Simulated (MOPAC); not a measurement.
# CH2BF2N (SMILES C=NB(F)F): PM3

Aim: the electrostatic solvation energy at fixed shape (COSMO, acetone) of CH2BF2N at PM3, from 2 runs. 

Program for the calculation: MOPAC 23.2.5.

6 further runs of the same task are left out: 4 that didn't finish, 2 set aside as unsound or not needed.

## Step 1: The molecule

CH2BF2N: 7 atoms, total charge 0, spin state singlet. SMILES: `C=NB(F)F`. The shape is that of a GFN2-xTB optimisation.

Bond lengths: C1–N2 1.237 Å, N2–B3 1.359 Å, B3–F4 1.328 Å, B3–F5 1.328 Å, C1–H6 1.090 Å, C1–H7 1.089 Å. Angles: C1–N2–B3 175.8°, N2–B3–F4 121.7°, N2–B3–F5 121.7°, F4–B3–F5 116.6°, N2–C1–H6 121.7°, N2–C1–H7 121.2°, H6–C1–H7 117.1°.

## Step 2: Energy and forces at PM3

Input file job.mop:

```
DISP BONDS GRADIENTS 1SCF PM3 AUX(PRECISION=6) T=10M THREADS=1
CH2BF2N gradient

C     -0.843440 +1     0.224470 +1     0.997330 +1
N     -0.019320 +1     0.029520 +1     0.095880 +1
B      0.810240 +1    -0.213360 +1    -0.952930 +1
F      1.417390 +1    -1.384860 +1    -1.105050 +1
F      1.076830 +1     0.717860 +1    -1.861680 +1
H     -1.902400 +1     0.001910 +1     0.862450 +1
H     -0.539300 +1     0.624450 +1     1.964000 +1
```

Run with:

```bash
$ mopac job.mop
```

job.out, cut to the lines that bear on the results:

```text
MOPAC v23.2.5
PM3 CALCULATION RESULTS
[...]
           Empirical Formula: C H2 N B F2  =     7 atoms
      MOLECULAR POINT GROUP   :   C2v
[...]
     SCF FIELD WAS ACHIEVED
[...]
                              SUM =       -174.65156 KCAL/MOL = FINAL HEAT OF FORMATION
          TOTAL ENERGY            =      -1291.97316 EV
          ELECTRONIC ENERGY       =      -3166.31741 EV
          CORE-CORE REPULSION     =       1874.34425 EV
          COSMO AREA              =        103.71 SQUARE ANGSTROMS
          COSMO VOLUME            =         83.43 CUBIC ANGSTROMS
          GRADIENT NORM           =         66.49384          =       25.13231 PER ATOM
          IONIZATION POTENTIAL    =         10.565605 EV
          HOMO LUMO ENERGIES (EV) =        -10.566 -0.121
          NO. OF FILLED LEVELS    =         14
          MOLECULAR WEIGHT        =         76.8403         POINT GROUP:  C2v
[...]
                             CARTESIAN COORDINATES
   1    C       -0.843440000     0.224470000     0.997330000
   2    N       -0.019320000     0.029520000     0.095880000
   3    B        0.810240000    -0.213360000    -0.952930000
   4    F        1.417390000    -1.384860000    -1.105050000
   5    F        1.076830000     0.717860000    -1.861680000
   6    H       -1.902400000     0.001910000     0.862450000
   7    H       -0.539300000     0.624450000     1.964000000
           Empirical Formula: C H2 N B F2  =     7 atoms
      MOLECULAR POINT GROUP   :   C2v
[...]
              NET ATOMIC CHARGES AND DIPOLE CONTRIBUTIONS
  ATOM NO.   TYPE          CHARGE      No. of ELECS.   s-Pop       p-Pop
    1          C          -0.028883        4.0289     1.19278     2.83610
    2          N           0.173392        4.8266     1.28836     3.53824
    3          B          -0.170537        3.1705     0.94882     2.22171
    4          F          -0.063559        7.0636     1.56395     5.49961
    5          F          -0.063519        7.0635     1.56396     5.49956
    6          H           0.075859        0.9241     0.92414
    7          H           0.077248        0.9228     0.92275
 DIPOLE           X         Y         Z       TOTAL
 POINT-CHG.    -2.217     0.604     2.670     3.523
 HYBRID        -0.331     0.068     0.337     0.477
 SUM           -2.548     0.672     3.008     3.999
[...]
 * JOB ENDED NORMALLY *
[...]
```

It took 0.02 s on 1 thread of Intel Xeon 6975P-C (Granite Rapids), shared host.

## Step 3: Energy and one-electron properties at PM3 (COSMO acetone)

job.mop, as its differences from that of step 2:

```diff
@@ -1,3 +1,3 @@
-DISP BONDS GRADIENTS 1SCF PM3 AUX(PRECISION=6) T=10M THREADS=1
-CH2BF2N gradient
+PM3 DENSITY 1SCF EPS=20.5 ESP MULLIK BONDS AUX(PRECISION=9) THREADS=1
+CH2BF2N
```

Run with:

```bash
$ mopac job.mop
```

job.out:

```text
MOPAC v23.2.5
PM3 CALCULATION RESULTS

 *  PM3        - The PM3 Hamiltonian to be used
 *  ESP        - ELECTROSTATIC POTENTIAL CALCULATION
 *  EPS=20.5   - USE COSMO IMPLICIT SOLVATION MODEL
 *  1SCF       - DO 1 SCF AND THEN STOP
 *  THREADS=1  - MULTI-THREADING NOT USED
 *  AUX        - OUTPUT AUXILIARY INFORMATION
 *  DENSITY    - FINAL DENSITY MATRIX TO BE PRINTED
 *  BONDS      - FINAL BOND-ORDER MATRIX TO BE PRINTED
 *  MULLIK     - THE MULLIKEN ANALYSIS TO BE PERFORMED
PM3 DENSITY 1SCF EPS=20.5 ESP MULLIK BONDS AUX(PRECISION=9) THREADS=1
 CH2BF2N

   ATOM   CHEMICAL          X               Y               Z
  NUMBER   SYMBOL      (ANGSTROMS)     (ANGSTROMS)     (ANGSTROMS)

     1       C         -0.84344000  *   0.22447000  *   0.99733000  *
     2       N         -0.01932000  *   0.02952000  *   0.09588000  *
     3       B          0.81024000  *  -0.21336000  *  -0.95293000  *
     4       F          1.41739000  *  -1.38486000  *  -1.10505000  *
     5       F          1.07683000  *   0.71786000  *  -1.86168000  *
     6       H         -1.90240000  *   0.00191000  *   0.86245000  *
     7       H         -0.53930000  *   0.62445000  *   1.96400000  *

          CARTESIAN COORDINATES

    NO.       ATOM           X           Y           Z

     1         C         -0.8434      0.2245      0.9973
     2         N         -0.0193      0.0295      0.0959
     3         B          0.8102     -0.2134     -0.9529
     4         F          1.4174     -1.3849     -1.1051
     5         F          1.0768      0.7179     -1.8617
     6         H         -1.9024      0.0019      0.8625
     7         H         -0.5393      0.6245      1.9640

           Empirical Formula: C H2 N B F2  =     7 atoms

      MOLECULAR POINT GROUP   :   C2v

      RHF CALCULATION, NO. OF DOUBLY OCCUPIED LEVELS = 14

 -------------------------------------------------------------------------------
 PM3 DENSITY 1SCF EPS=20.5 ESP MULLIK BONDS AUX(PRECISION=9) THREADS=1
 CH2BF2N

     1SCF WAS SPECIFIED, SO BFGS WAS NOT USED
     SCF FIELD WAS ACHIEVED

                              PM3 CALCULATION

          FINAL HEAT OF FORMATION =       -179.80206 KCAL/MOL =    -752.29182 KJ/MOL
          VAN DER WAALS AREA      =        103.71 SQUARE ANGSTROMS

          DIELECTRIC ENERGY       =         -0.29794 EV
          COSMO AREA              =        103.71 SQUARE ANGSTROMS
          COSMO VOLUME            =         83.43 CUBIC ANGSTROMS

          IONIZATION POTENTIAL    =         10.259178 EV
          HOMO LUMO ENERGIES (EV) =        -10.259  0.252
          NO. OF FILLED LEVELS    =         14
          MOLECULAR WEIGHT        =         76.8403         POINT GROUP:  C2v

          MOLECULAR DIMENSIONS (Angstroms)

            Atom       Atom       Distance
            H     7    F     4     4.15753
            F     5    H     6     2.72075
            F     4    F     5     1.43390

          SCF CALCULATIONS        =          2

          WALL-CLOCK TIME         =      0.004 SECONDS
          COMPUTATION TIME        =      0.005 SECONDS

   ATOM   CHEMICAL          X               Y               Z
  NUMBER   SYMBOL      (ANGSTROMS)     (ANGSTROMS)     (ANGSTROMS)

     1       C         -0.84344000  *   0.22447000  *   0.99733000  *
     2       N         -0.01932000  *   0.02952000  *   0.09588000  *
     3       B          0.81024000  *  -0.21336000  *  -0.95293000  *
     4       F          1.41739000  *  -1.38486000  *  -1.10505000  *
     5       F          1.07683000  *   0.71786000  *  -1.86168000  *
     6       H         -1.90240000  *   0.00191000  *   0.86245000  *
     7       H         -0.53930000  *   0.62445000  *   1.96400000  *

                             CARTESIAN COORDINATES

   1    C       -0.843440000     0.224470000     0.997330000
   2    N       -0.019320000     0.029520000     0.095880000
   3    B        0.810240000    -0.213360000    -0.952930000
   4    F        1.417390000    -1.384860000    -1.105050000
   5    F        1.076830000     0.717860000    -1.861680000
   6    H       -1.902400000     0.001910000     0.862450000
   7    H       -0.539300000     0.624450000     1.964000000

           Empirical Formula: C H2 N B F2  =     7 atoms

      MOLECULAR POINT GROUP   :   C2v

                  EIGENVALUES
 -33.78194 -27.84233 -25.25056 -23.57761 -19.52273 -19.02403 -18.20821 -17.54485
 -16.60046 -16.21259 -16.17297 -15.69657 -12.71655 -10.25918   0.25205   0.94513
   1.73586   3.34763   3.86802   4.32218   4.75957   6.57017

              NET ATOMIC CHARGES AND DIPOLE CONTRIBUTIONS

  ATOM NO.   TYPE          CHARGE      No. of ELECS.   s-Pop       p-Pop
    1          C           0.010083        3.9899     1.19692     2.79299
    2          N           0.205012        4.7950     1.28307     3.51192
    3          B          -0.220929        3.2209     0.93742     2.28351
    4          F          -0.092536        7.0925     1.57008     5.52246
    5          F          -0.092501        7.0925     1.57009     5.52241
    6          H           0.095023        0.9050     0.90498
    7          H           0.095848        0.9042     0.90415
 DIPOLE           X         Y         Z       TOTAL
 POINT-CHG.    -3.145     0.851     3.770     4.983
 HYBRID        -0.266     0.061     0.291     0.399
 SUM           -3.410     0.913     4.061     5.381

                     DENSITY MATRIX IS

               S  C  1   PX  C  1   PY  C  1   PZ  C  1    S  N  2   PX  N  2
 ------------------------------------------------------------------------------
  S  C    1   1.196925
 PX  C    1  -0.047738   0.971588
 PY  C    1   0.011545   0.034029   0.873477
 PZ  C    1   0.051619   0.040271   0.040643   0.947927
  S  N    2   0.304995   0.366833  -0.087731  -0.400502   1.283071
 PX  N    2  -0.279201  -0.130709  -0.009120   0.462879   0.058525   1.235373
 PY  N    2   0.066355  -0.011735   0.845989  -0.327533   0.002066   0.086262
 PZ  N    2   0.304137   0.456192  -0.327571  -0.138646  -0.018292   0.181368
  S  B    3  -0.029989  -0.052694   0.014213   0.061237   0.435872   0.259537
 PX  B    3   0.003060   0.014020  -0.028275  -0.037392  -0.308088   0.319403
 PY  B    3  -0.004359  -0.032500   0.087461  -0.023733   0.104401   0.216459
 PZ  B    3  -0.014061  -0.051390  -0.025087   0.053407   0.429484   0.555046
  S  F    4   0.010117  -0.004760   0.082496  -0.041076  -0.001705  -0.016396
 PX  F    4  -0.014196  -0.012950  -0.046260   0.037826   0.075704  -0.094809
 PY  F    4   0.018812   0.008486   0.054905  -0.043334  -0.039602  -0.074809
 PZ  F    4   0.014944   0.015451   0.028717  -0.037604  -0.101372  -0.127477
  S  F    5   0.009782   0.022550  -0.087117   0.020800  -0.001528  -0.001534
 PX  F    5  -0.009651  -0.022709   0.037663   0.002469   0.071341  -0.100455
 PY  F    5  -0.008274  -0.011917   0.037495  -0.007677  -0.013033  -0.054412
 PZ  F    5   0.024471   0.040853  -0.077134  -0.009551  -0.110860  -0.131656
  S  H    6   0.585535  -0.746357  -0.171714  -0.138085  -0.043485   0.072774
  S  H    7   0.585280   0.259188   0.286976   0.674952  -0.056043  -0.019091

              PY  N  2   PZ  N  2    S  B  3   PX  B  3   PY  B  3   PZ  B  3
 ------------------------------------------------------------------------------
 PY  N    2   1.139092
 PZ  N    2   0.039051   1.137452
  S  B    3  -0.086912  -0.358002   0.937417
 PX  B    3   0.228507   0.586548  -0.020695   0.777431
 PY  B    3   0.259217   0.017520  -0.002407   0.001446   0.752681
 PZ  B    3   0.012834   0.002179   0.002601  -0.007342  -0.000852   0.753400
  S  F    4   0.049946  -0.003475   0.349328   0.291023  -0.548620  -0.079486
 PX  F    4  -0.077233  -0.139665  -0.187139   0.150242   0.304344   0.078505
 PY  F    4  -0.002514  -0.018055   0.370938   0.310992  -0.283136  -0.061847
 PZ  F    4  -0.023117  -0.022807   0.047485   0.075505  -0.054774   0.273269
  S  F    5  -0.043275   0.030051   0.349393   0.131820   0.432769  -0.432738
 PX  F    5  -0.060232  -0.140342  -0.079510   0.270664  -0.077180   0.135841
 PY  F    5  -0.014606  -0.047224  -0.293902  -0.083262  -0.079375   0.358837
 PZ  F    5  -0.039080  -0.005017   0.286758   0.139468   0.351734  -0.050811
  S  H    6   0.013454   0.005823   0.013015   0.100563   0.051038   0.096430
  S  H    7  -0.024849  -0.058726   0.029588  -0.132546  -0.040477  -0.052567

               S  F  4   PX  F  4   PY  F  4   PZ  F  4    S  F  5   PX  F  5
 ------------------------------------------------------------------------------
  S  F    4   1.570081
 PX  F    4   0.166589   1.866811
 PY  F    4  -0.323382   0.101924   1.725475
 PZ  F    4  -0.040799  -0.003356  -0.035189   1.930169
  S  F    5   0.020487  -0.034451  -0.074968   0.091411   1.570094
 PX  F    5  -0.063214  -0.037430  -0.051198  -0.046050   0.072613   1.913452
 PY  F    5   0.102007  -0.044298   0.121232  -0.064519   0.257551  -0.048817
 PZ  F    5   0.027697  -0.049990  -0.054996   0.006047  -0.249782   0.020196
  S  H    6   0.001897  -0.033960  -0.016222  -0.030501   0.001919  -0.033911
  S  H    7   0.000420   0.042082   0.011798   0.018731   0.000547   0.041540

              PY  F  5   PZ  F  5    S  H  6    S  H  7
 ------------------------------------------------------
 PY  F    5   1.805024
 PZ  F    5   0.125984   1.803931
  S  H    6  -0.016690  -0.030297   0.904977
  S  H    7   0.014800   0.017736  -0.090711   0.904152

          ATOMIC ORBITAL ELECTRON POPULATIONS

     Atom    s        px        py        pz
    1  C   1.19692   0.97159   0.87348   0.94793
    2  N   1.28307   1.23537   1.13909   1.13745
    3  B   0.93742   0.77743   0.75268   0.75340
    4  F   1.57008   1.86681   1.72547   1.93017
    5  F   1.57009   1.91345   1.80502   1.80393
    6  H   0.90498
    7  H   0.90415

          BONDING CONTRIBUTION OF EACH M.O.

  1.7210  1.8210  1.6722  1.6021  0.7827  1.5403  0.2299  0.1154  0.1869  0.2627
  1.7338  0.7923  1.9709  1.5137 -1.9224 -2.0527 -2.1384 -2.0411 -2.0167 -1.9861
 -1.9044 -1.8830

            (VALENCIES)   BOND ORDERS

     1  C     (3.923)     2  N 1.960     6  H 0.948     7  H 0.948     3  B 0.026     5  F 0.021     4  F 0.021

     2  N     (3.735)     1  C 1.960     3  B 1.604     4  F 0.078     5  F 0.078

     3  B     (3.824)     2  N 1.604     4  F 1.074     5  F 1.074     1  C 0.026     7  H 0.023     6  H 0.022

     4  F     (1.241)     3  B 1.074     2  N 0.078     5  F 0.063     1  C 0.021

     5  F     (1.241)     3  B 1.074     2  N 0.078     4  F 0.063     1  C 0.021

     6  H     (0.991)     1  C 0.948     3  B 0.022

     7  H     (0.991)     1  C 0.948     3  B 0.023

           MULLIKEN POPULATION ANALYSIS

        MULLIKEN POPULATIONS AND CHARGES

      NO.  ATOM   POPULATION      CHARGE
        1    C     4.155583     -0.155583
        2    N     4.920455      0.079545
        3    B     3.056307     -0.056307
        4    F     7.121806     -0.121806
        5    F     7.121780     -0.121780
        6    H     0.812623      0.187377
        7    H     0.811445      0.188555

NAICAS DUMPED:  14.29 PERCENT COMPLETE
NAICAS DUMPED:  28.57 PERCENT COMPLETE
NAICAS DUMPED:  42.86 PERCENT COMPLETE
NAICAS DUMPED:  57.14 PERCENT COMPLETE
NAICAS DUMPED:  71.43 PERCENT COMPLETE
NAICAS DUMPED:  85.71 PERCENT COMPLETE
NAICAS DUMPED: 100.00 PERCENT COMPLETE

            ELECTROSTATIC POTENTIAL CHARGES

               ATOM NO.    TYPE    CHARGE
                    1          C     0.0232
                    2          N    -0.0611
                    3          B     0.2878
                    4          F    -0.2542
                    5          F    -0.2542
                    6          H     0.1278
                    7          H     0.1307

            THE NUMBER OF POINTS IS:       547
            THE RMS DEVIATION IS:       0.6157
            THE RRMS DEVIATION IS:      0.0368

     DIPOLE MOMENT EVALUATED FROM THE POINT CHARGES

             X        Y        Z       TOTAL
          -3.5202   0.9293   4.1507   5.5213

         TIME TO CALCULATE ESP:    0.02 SECONDS

 *                    *
 * JOB ENDED NORMALLY *
 *                    *

 TOTAL JOB TIME:             0.03 SECONDS

 == MOPAC DONE ==
```

It took 0.06 s on 1 thread of Intel Xeon 6975P-C (Granite Rapids), shared host.

Atomic charges (e):

```
atom  program's own  Mulliken     ESP
  C1         +0.010    -0.156  +0.023
  N2         +0.205    +0.080  -0.061
  B3         -0.221    -0.056  +0.288
  F4         -0.093    -0.122  -0.254
  F5         -0.093    -0.122  -0.254
  H6         +0.095    +0.187  +0.128
  H7         +0.096    +0.189  +0.131
```

## Step 4: Outcome

Level: PM3.

| quantity | value |
| --- | --- |
| gas phase: total energy | -47.47914 Eh |
| gas phase: dipole moment | 4.00 D |
| gas phase: HOMO energy | -10.57 eV |
| gas phase: LUMO energy | -0.12 eV |
| gas phase: HOMO–LUMO gap | 10.45 eV |
| gas phase: heat of formation at this unrelaxed shape | -174.7 kcal/mol |
| gas phase: largest force on an atom | 2.461 eV/Å |
| COSMO, acetone: dipole moment | 5.38 D |
| COSMO, acetone: HOMO energy | -10.26 eV |
| COSMO, acetone: LUMO energy | 0.25 eV |
| COSMO, acetone: HOMO–LUMO gap | 10.51 eV |
| COSMO, acetone: heat of formation | -179.8 kcal/mol |
| energy change from gas to solvent at fixed shape | -0.223 eV |

The solvent model (COSMO, acetone) lowers the energy by 0.22 eV (−21.5 kJ/mol) at the same shape. It holds the electrostatic part alone, without cavity or dispersion terms. The largest force (gas phase) is 2.46 eV/Å: the shape isn't a stationary point for this species at this level.
